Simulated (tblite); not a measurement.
# One shape, several levels: triplet SnCNCl2F

Aim: a comparison of 3 runs (GFN2-xTB, GFN1-xTB, IPEA1-xTB) of triplet SnCNCl2F. 

The results are computed with tblite 0.8.0.

### Step 1. The molecule

SnCNCl2F: 6 atoms, total charge 0, spin state triplet. As SMILES of the parent species, `N#[C][Sn]([F])([Cl])[Cl]`. The coordinates come from a PBE0-D4/def2-TZVP relaxation. That shape belongs to the parent species and isn't relaxed for this state.

Bond lengths: N1–C2 1.151 Å, C2–Sn3 2.082 Å, Sn3–F4 1.890 Å, Sn3–Cl5 2.274 Å, Sn3–Cl6 2.274 Å. Angles: N1–C2–Sn3 178.9°, C2–Sn3–F4 106.6°, C2–Sn3–Cl5 111.1°, C2–Sn3–Cl6 111.1°, F4–Sn3–Cl5 107.9°, F4–Sn3–Cl6 107.9°, Cl5–Sn3–Cl6 112.0°.

### Step 2. Energy and gradient at GFN2-xTB (run 1)

File run.py:

```python
import json
import numpy as np
from ase import Atom, Atoms
from tblite.ase import TBLite
from ase.units import Debye

atoms = Atoms([
    Atom("N", (1.617300, -1.865100, 1.139100)),
    Atom("C", (0.917300, -1.094900, 0.647300)),
    Atom("Sn", (-0.320500, 0.327400, -0.236200)),
    Atom("F", (-1.784000, -0.612700, -0.974700)),
    Atom("Cl", (0.747000, 1.400500, -1.933100)),
    Atom("Cl", (-1.135000, 1.780800, 1.311300)),
])
start = atoms.get_positions()

atoms.calc = TBLite(
    method="GFN2-xTB",
    multiplicity=3,
    accuracy=0.1,
    spin_polarization=1.0,
    verbosity=0,
)
print(f"Potential energy: {atoms.get_potential_energy():.6f} eV")
print(f"Dipole: {np.linalg.norm(atoms.get_dipole_moment()) / Debye:.4f} D")
for a, q in zip(atoms, atoms.get_charges()):
    print(f"{a.symbol}{a.index + 1} {q:+.4f}")
print("Forces (eV/angstrom):")
for a, F in zip(atoms, atoms.get_forces()):
    print(f"{a.symbol:<2} {F[0]:11.6f} {F[1]:11.6f} {F[2]:11.6f}")
json.dump(dict(energy=atoms.get_potential_energy(), forces=atoms.get_forces().tolist(), dipole=atoms.get_dipole_moment().tolist(), charges=atoms.get_charges().tolist(),
               symbols=atoms.get_chemical_symbols(), start=start.tolist(), final=atoms.positions.tolist()), open("results.json", "w"))
```

Started as:

```bash
python run.py
```

Standard output:

```text
Potential energy: -568.740597 eV
Dipole: 1.6482 D
N1 -0.0759
C2 +0.0254
Sn3 +0.4844
F4 -0.3130
Cl5 -0.0605
Cl6 -0.0604
Forces (eV/angstrom):
N    -0.271816    0.556072   -0.231136
C     2.829121   -3.904535    2.112463
Sn   -0.314470    1.622329   -0.372885
F    -2.578137   -1.856225   -1.276525
Cl    1.590834    1.506303   -2.570015
Cl   -1.255531    2.076056    2.338099
```

It took 0.24 s on 1 thread of Intel Xeon at 2.70GHz, shared host.

### Step 3. Energy and forces at GFN1-xTB (run 2)

File input.xyz:

```xyz
6

N      1.617300    -1.865100     1.139100
C      0.917300    -1.094900     0.647300
Sn    -0.320500     0.327400    -0.236200
F     -1.784000    -0.612700    -0.974700
Cl     0.747000     1.400500    -1.933100
Cl    -1.135000     1.780800     1.311300
```

File xtb_job.py:

```python
import json
import numpy as np
from tblite.interface import Calculator
from tblite.interface import symbols_to_numbers

symbols = list(map(str, np.loadtxt("input.xyz", skiprows=2, usecols=0, dtype=str, ndmin=1)))
numbers = np.array(symbols_to_numbers(symbols))
positions = np.loadtxt("input.xyz", skiprows=2, usecols=(1, 2, 3), ndmin=2) / 0.52917721

tb = Calculator("GFN1-xTB", numbers, positions, charge=0, uhf=2)
tb.set("accuracy", 0.1)
tb.add("spin-polarization", 1.0)
result = tb.singlepoint()

print(f"Total energy: {result.get('energy') * 2625.4996:.8f} kJ/mol")
eps = np.atleast_2d(result.get("orbital-energies")) * 27.211386
occ = np.atleast_2d(result.get("orbital-occupations"))
filled = occ.sum(axis=0) if eps.shape[0] == 1 else occ[0]
homo = np.nonzero(filled > 0.5)[0].max()
print("  MO   occupation   energy/eV")
for i in range(max(0, homo - 4), min(eps.shape[1], homo + 5)):
    print(f"{i + 1:4d} {filled[i]:10.4f} {eps[0, i]:12.4f}")
mu = result.get("dipole") * 2.541746
print(f"|mu|: {np.linalg.norm(mu):.4f} D, components " + " ".join(f"{c:.4f}" for c in mu))
q = result.get("charges")
g = result.get("gradient")
print("atom     charge      dE/dx        dE/dy        dE/dz   (Eh/bohr)")
for i, s in enumerate(symbols):
    print(f"{s:<2}{i + 1:<3} {q[i]:9.4f} {g[i, 0]:12.7f} {g[i, 1]:12.7f} {g[i, 2]:12.7f}")
print(f"gradient norm {np.linalg.norm(g):.6f} Eh/bohr")
out = {k: np.asarray(result.get(k)).tolist() for k in ("energy", "gradient", "charges", "dipole", "orbital-energies", "orbital-occupations")}
out.update(symbols=symbols, positions=(positions * 0.529177210903).tolist())
json.dump(out, open("results.json", "w"))
```

Started as:

```bash
python xtb_job.py
```

Standard output:

```text
------------------------------------------------------------
  cycle        total energy    energy error   density error
------------------------------------------------------------
      1     -21.11149443159  -2.1224762E+01   3.9897726E-01
      2     -21.22704434575  -1.1554991E-01   2.7539365E-01
      3     -21.29384138702  -6.6797041E-02   1.6911310E-01
      4     -21.28094744671   1.2893940E-02   1.1851382E-01
      5     -21.31310892764  -3.2161481E-02   2.6838029E-02
      6     -21.31354292472  -4.3399708E-04   1.3362097E-02
      7     -21.31369920433  -1.5627961E-04   9.1614513E-03
      8     -21.31351553408   1.8367025E-04   1.1405699E-02
      9     -21.31352003717  -4.5030935E-06   1.0625413E-02
     10     -21.31376961577  -2.4957860E-04   2.0093731E-03
     11     -21.31375189724   1.7718526E-05   3.0869500E-03
     12     -21.31377311939  -2.1222151E-05   3.1252989E-04
     13     -21.31377330909  -1.8969759E-07   1.0184605E-04
     14     -21.31377332933  -2.0241355E-08   1.2631392E-05
     15     -21.31377332979  -4.5698911E-10   5.3268708E-06
     16     -21.31377332986  -6.8091310E-11   2.2796884E-06
     17     -21.31377332987  -1.1937118E-11   2.0320206E-07
------------------------------------------------------------

 total:                                   0.022 sec
Total energy: -55959.30335206 kJ/mol
  MO   occupation   energy/eV
  14     1.0000     -13.6564
  15     1.0000     -13.6178
  16     1.0000     -13.5482
  17     1.0000     -13.3746
  18     1.0000      -9.3523
  19     0.0000      -8.0081
  20     0.0000      -7.9721
  21     0.0000      -3.9259
  22     0.0000      -3.5897
|mu|: 2.5889 D, components 1.7957 1.6601 0.8496
atom     charge      dE/dx        dE/dy        dE/dz   (Eh/bohr)
N 1     -0.2049    0.0025580   -0.0047505    0.0021701
C 2      0.1849   -0.0446666    0.0555079   -0.0326306
Sn3      0.3678    0.0203252   -0.0134016    0.0133876
F 4     -0.3316    0.0346211    0.0286448    0.0167021
Cl5     -0.0081   -0.0339109   -0.0274848    0.0475941
Cl6     -0.0082    0.0210732   -0.0385157   -0.0472234
gradient norm 0.132563 Eh/bohr
```

It took 0.24 s on 1 thread of Intel Xeon at 2.70GHz, shared host.

### Step 4. Energy and gradient at IPEA1-xTB (run 3)

File geom.xyz:

```xyz
6

N      1.617300    -1.865100     1.139100
C      0.917300    -1.094900     0.647300
Sn    -0.320500     0.327400    -0.236200
F     -1.784000    -0.612700    -0.974700
Cl     0.747000     1.400500    -1.933100
Cl    -1.135000     1.780800     1.311300
```

File xtb_job.py:

```python
import json
import numpy as np
from tblite.interface import Calculator
from tblite.interface import symbols_to_numbers

symbols = list(map(str, np.loadtxt("geom.xyz", skiprows=2, usecols=0, dtype=str, ndmin=1)))
numbers = np.array(symbols_to_numbers(symbols))
positions = np.loadtxt("geom.xyz", skiprows=2, usecols=(1, 2, 3), ndmin=2) / 0.52917721

tb = Calculator("IPEA1-xTB", numbers, positions, charge=0, uhf=2)
tb.set("accuracy", 0.1)
tb.add("spin-polarization", 1.0)
result = tb.singlepoint()

print(f"E(total): {result.get('energy') * 2625.4996:.8f} kJ/mol")
eps = np.atleast_2d(result.get("orbital-energies")) * 27.211386
occ = np.atleast_2d(result.get("orbital-occupations"))
filled = occ.sum(axis=0) if eps.shape[0] == 1 else occ[0]
homo = np.nonzero(filled > 0.5)[0].max()
print(f"HOMO {eps[0, homo]:.4f} eV")
if homo + 1 < eps.shape[1]:
    print(f"LUMO {eps[0, homo + 1]:.4f} eV, gap {eps[0, homo + 1] - eps[0, homo]:.4f} eV")
mu = result.get("dipole") * 2.541746
print(f"Dipole moment: {np.linalg.norm(mu):.4f} D, components " + " ".join(f"{c:.4f}" for c in mu))
q = result.get("charges")
g = result.get("gradient")
print("atom     charge      dE/dx        dE/dy        dE/dz   (Eh/bohr)")
for i, s in enumerate(symbols):
    print(f"{s:<2}{i + 1:<3} {q[i]:9.4f} {g[i, 0]:12.7f} {g[i, 1]:12.7f} {g[i, 2]:12.7f}")
print(f"gradient norm {np.linalg.norm(g):.6f} Eh/bohr")
out = {k: np.asarray(result.get(k)).tolist() for k in ("energy", "gradient", "charges", "dipole", "orbital-energies", "orbital-occupations")}
out.update(symbols=symbols, positions=(positions * 0.529177210903).tolist())
json.dump(out, open("results.json", "w"))
```

Started as:

```bash
python xtb_job.py
```

Standard output:

```text
------------------------------------------------------------
  cycle        total energy    energy error   density error
------------------------------------------------------------
      1     -22.19956519209  -2.2353881E+01   3.8252020E-01
      2     -21.93434049737   2.6522469E-01   3.9537434E-01
      3     -22.44439594730  -5.1005545E-01   2.1290631E-01
      4     -22.59424554512  -1.4984960E-01   5.7053914E-02
      5     -22.57735429932   1.6891246E-02   9.0823248E-02
      6     -22.60750759593  -3.0153297E-02   1.3356376E-02
      7     -22.60669464645   8.1294947E-04   2.2361560E-02
      8     -22.60698927331  -2.9462686E-04   1.9439717E-02
      9     -22.60788736450  -8.9809119E-04   9.4361024E-03
     10     -22.60801382470  -1.2646021E-04   6.8403719E-03
     11     -22.60810506353  -9.1238829E-05   4.3055907E-03
     12     -22.60815623887  -5.1175338E-05   8.0408717E-04
     13     -22.60815766230  -1.4234324E-06   4.6738520E-04
     14     -22.60815824579  -5.8348611E-07   1.4637874E-04
     15     -22.60815830585  -6.0057520E-08   6.2067351E-06
     16     -22.60815830589  -4.2980730E-11   4.7929158E-06
     17     -22.60815830594  -4.8956394E-11   1.2907851E-06
------------------------------------------------------------

 total:                                   0.030 sec
E(total): -59357.71058898 kJ/mol
HOMO -8.2845 eV
LUMO -6.8236 eV, gap 1.4609 eV
Dipole moment: 1.8348 D, components 1.1991 1.2747 0.5513
atom     charge      dE/dx        dE/dy        dE/dz   (Eh/bohr)
N 1     -0.1682    0.0120919   -0.0205489    0.0095068
C 2      0.1262   -0.0388477    0.0647225   -0.0303228
Sn3      0.2657   -0.0168941   -0.0230798   -0.0071081
F 4     -0.2822    0.0503597    0.0406106    0.0244123
Cl5      0.0294   -0.0305340   -0.0254305    0.0486172
Cl6      0.0293    0.0238242   -0.0362741   -0.0451054
gradient norm 0.144177 Eh/bohr
```

It took 0.28 s on 1 thread of Intel Xeon at 2.70GHz, shared host.

### Step 5. All runs side by side

| run | level | energy (Eh) | dipole moment (D) | largest force (eV/Å) | wall time |
| --- | --- | --- | --- | --- | --- |
| 1 | GFN2-xTB | -20.900831 | 1.65 | 5.264 | 0.24 s |
| 2 | GFN1-xTB | -21.313773 | 2.59 | 4.030 | 0.24 s |
| 3 | IPEA1-xTB | -22.608158 | 1.83 | 4.183 | 0.28 s |

### Step 6. Summary of results

```
                       quantity         value
            run 3: total energy  -22.60816 Eh
           run 3: dipole moment        1.83 D
    run 3: HOMO energy (α spin)      -8.28 eV
    run 3: LUMO energy (α spin)      -6.82 eV
run 3: largest force on an atom    4.183 eV/Å
```

In words: The dipole moment runs from 1.65 D (GFN2-xTB) to 2.59 D (GFN1-xTB). All runs together took 0.76 s, the longest 0.28 s.
